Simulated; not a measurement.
# InTe3: candidate structures, part 4 of 4

Aim: relax 2 candidate structures of InTe3 by the same steps and rank them by energy.

DFT PBE, scalar-relativistic, plane waves, PAW. The steps go on from the part before.

## Step 5: Candidate B: Cu3Au (L1_2) type (Pm-3m, No. 221)

It takes space group Pm-3m (No. 221, cubic). Conventional cell: a = 4.934 Å, b = 4.934 Å, c = 4.934 Å, α = 90.00°, β = 90.00°, γ = 90.00°. In (site symmetry m-3m) is surrounded by 12 Te at 3.49 Å. Te (site symmetry 4/mmm) has 4 In at 3.49 Å and 8 Te at 3.49 Å as nearest neighbours.

```
In Te
1.0
     4.93409    0.00000    0.00000
     0.00000    4.93409    0.00000
     0.00000    0.00000    4.93409
In Te
1 3
Direct
  0.00000 0.00000 0.00000
  0.00000 0.50000 0.50000
  0.50000 0.00000 0.50000
  0.50000 0.50000 0.00000
```

## Step 6: A first look at the start (candidate B)

The input, input.yaml:

```yaml
crystal:
  lattice:
    - [4.9340870407, 0.0, 0.0]
    - [0.0, 4.9340870407, 0.0]
    - [0.0, 0.0, 4.9340870407]
  atoms:
    - { symbol: In, position: [0.0, 0.0, 0.0] }
    - { symbol: Te, position: [0.0, 0.5, 0.5] }
    - { symbol: Te, position: [0.5, 0.0, 0.5] }
    - { symbol: Te, position: [0.5, 0.5, 0.0] }
basis:
  ecutwfc: 420
kpoints:
  mp_grid: { grid: [4, 4, 4] }
hamiltonian:
  xc: pbe
scf:
  occupations: { method: gaussian, width: 0.1 }
  lower_state_search: "off"
output:
  forces: true
  stress: true
  eigenvalues: true
```

The log of the run, shortened:

```text
Warning: RAYON_NUM_THREADS=1 ignored (pool sized by the plan → 1); use --threads N
[...]
Pseudopotentials: kind: paw
Pseudopotential: In, paw, valence charge 13, recommended cutoff 420 eV (normal), In.paw
Pseudopotential: Te, paw, valence charge 16, recommended cutoff 420 eV (normal), Te.paw
Functional definition: PBE
[...]
Crystal: 4 atoms, lattice volume = 120.121 Å³
[...]
--- Forces (eV/Å), atoms counted from 1 ---
  atom   1  In    -0.00000000     0.00000000     0.00000000
  atom   2  Te     0.00000000    -0.00000000     0.00000000
  atom   3  Te     0.00000000    -0.00000000     0.00000000
  atom   4  Te     0.00000000    -0.00000000    -0.00000000
[...]
--- Stress (GPa, compression-positive) ---
       -0.469423       0.000000      -0.000000
        0.000000      -0.469423       0.000000
        0.000000       0.000000      -0.469423
  P = ⅓ Tr σ = -0.4694 GPa (-4.694 kbar)
--- Band table (eV; the first three rows and the last of 10) ---
[...]
```

Run time: 3.2 s. Hardware: 1 thread of an Arm CPU, shared host; peak memory 0.37 GiB.

The probe gives pressure -0.5 GPa, largest force 0.00 eV/Å, gap on this mesh none (metal). The gap decides the next run's mesh: 8×8×8 points.

## Step 7: Relaxing cell and atoms (candidate B)

Edit input.yaml of step 6 so:

```diff
@@ -13,3 +13,3 @@
 kpoints:
-  mp_grid: { grid: [4, 4, 4] }
+  mp_grid: { grid: [8, 8, 8] }
 hamiltonian:
@@ -18,3 +18,2 @@
   occupations: { method: gaussian, width: 0.1 }
-  lower_state_search: "off"
 output:
@@ -23 +22,6 @@
   eigenvalues: true
+relax:
+  adjacent_minimum: "off"
+  f_tol: 0.01
+  max_steps: 80
+  cell: { stress_tol: 0.05 }
```

The log of the run, shortened:

```text
Warning: RAYON_NUM_THREADS=1 ignored (pool sized by the plan → 1); use --threads N
[...]
[... 4 set-up lines as earlier in the session ...]
[...]
Crystal: 4 atoms, lattice volume = 120.121 Å³
[...]
  cell:  # Å, volume = 118.0005 Å³
    - [4.904874519477871, -2.5679065925163143e-34, 0.0]
    - [-2.5679065925163143e-34, 4.904874519477871, 0.0]
    - [2.5679065925163143e-34, 0.0, 4.904874519477871]
  atoms:
    - { symbol: In, position: [-3.252763088863149e-36, 5.082442326348669e-36, -4.0659538610789355e-37] }
    - { symbol: Te, position: [4.879144633294725e-35, 0.5, 0.5] }
    - { symbol: Te, position: [0.5, 4.269251554132878e-36, 0.5] }
    - { symbol: Te, position: [0.5, 0.5, -4.0659538610789355e-37] }
```

It took 31 s on 1 thread of an Arm CPU, shared host; peak memory 0.44 GiB.

The steps of the relaxation:

```
step  energy from step 1 (eV/cell)  largest force component (eV/Å)  pressure (GPa)  volume (Å³)
   1                        0.0000                          0.0000           -0.67       120.12
   2                       -0.0051                          0.0000           -0.03       118.00
   3                       -0.0047                          0.0000           -0.03       118.00
```

Step 1 is the start. Step 3 repeats the geometry before it on a plane-wave basis chosen anew for that cell, so its energy need not be comparable with the rows above.

|  | before | after | change |
| --- | --- | --- | --- |
| a (Å) | 4.934 | 4.905 | -0.6 % |
| b (Å) | 4.934 | 4.905 | -0.6 % |
| c (Å) | 4.934 | 4.905 | -0.6 % |
| volume (Å³/atom) | 30.03 | 29.50 | -1.8 % |
| shortest distance (Å) | 3.489 | 3.468 | -0.6 % |
| space group (0.01 Å) | Pm-3m | Pm-3m | same |

The run keeps the 48 symmetry operations of the start, so it could not have lowered the symmetry.

## Step 8: Relaxation repeated (candidate B)

Edit input.yaml of step 7 so:

```diff
@@ -2,5 +2,5 @@
   lattice:
-    - [4.9340870407, 0.0, 0.0]
-    - [0.0, 4.9340870407, 0.0]
-    - [0.0, 0.0, 4.9340870407]
+    - [4.9048745195, 0.0, 0.0]
+    - [0.0, 4.9048745195, 0.0]
+    - [0.0, 0.0, 4.9048745195]
   atoms:
@@ -13,3 +13,3 @@
 kpoints:
-  mp_grid: { grid: [8, 8, 8] }
+  mp_grid: { grid: [10, 10, 10] }
 hamiltonian:
```

The log of the run, shortened:

```text
Warning: RAYON_NUM_THREADS=1 ignored (pool sized by the plan → 1); use --threads N
[...]
[... 4 set-up lines as earlier in the session ...]
[...]
Crystal: 4 atoms, lattice volume = 118.000 Å³
[...]
--- Relaxed structure (1 steps of the walk, 1 accepted, 1 SCFs on fresh bases) ---
  F+E_penalty+E_count = -26536.81808985 eV   max|allowed force component| = 2.636e-29 eV/Å   (the final SCF, on the basis selected at the relaxed cell)
  cell:  # Å, volume = 118.0005 Å³
    - [4.9048745195, 0.0, 0.0]
    - [0.0, 4.9048745195, 0.0]
    - [0.0, 0.0, 4.9048745195]
  atoms:
    - { symbol: In, position: [0.0, 0.0, 0.0] }
    - { symbol: Te, position: [0.0, 0.5, 0.5] }
    - { symbol: Te, position: [0.5, 0.0, 0.5] }
    - { symbol: Te, position: [0.5, 0.5, 0.0] }
```

Run time: 33 s. Hardware: 1 thread of an Arm CPU, shared host; peak memory 0.48 GiB.

Relaxation path:

| step | energy from step 1 (eV/cell) | largest force component (eV/Å) | pressure (GPa) | volume (Å³) |
| --- | --- | --- | --- | --- |
| 1 | 0.0000 | 0.0000 | 0.04 | 118.00 |
| 2 | 0.0000 | 0.0000 | 0.04 | 118.00 |

Step 1 is the start. Step 2 repeats the geometry before it on a plane-wave basis chosen anew for that cell, so its energy need not be comparable with the rows above.

|  | before | after | change |
| --- | --- | --- | --- |
| a (Å) | 4.905 | 4.905 | 0.0 % |
| b (Å) | 4.905 | 4.905 | 0.0 % |
| c (Å) | 4.905 | 4.905 | 0.0 % |
| volume (Å³/atom) | 29.50 | 29.50 | 0.0 % |
| shortest distance (Å) | 3.468 | 3.468 | 0.0 % |
| space group (0.01 Å) | Pm-3m | Pm-3m | same |

The run keeps the 48 symmetry operations of the start, so it could not have lowered the symmetry.

## Step 9: What came out

What follows sums up all 4 parts.

Formation energies count from the elements, computed with the same settings in runs not shown here.

```
candidate                               start  space group at the end  atoms  volume (Å³/atom)  energy above the lowest (meV/atom)  gap on the mesh (eV)  formation energy (eV/atom)
        A        LaBr3 type (P6_3/m, No. 176)                  P6_3/m      8             31.68                                 0.0                  0.00                      +0.030
        B  Cu3Au (L1_2) type (Pm-3m, No. 221)                   Pm-3m      4             29.50                               197.6                  0.00                      +0.228
```

What this shows: A (P6_3/m) is lowest, 198 meV/atom under B. Other structures, not tried here, may lie lower. The lowest formation energy here, +0.03 eV/atom, is positive, so the elements lie lower than the structures tried; another structure of the compound can lie lower. The runs treat Te without spin-orbit coupling.
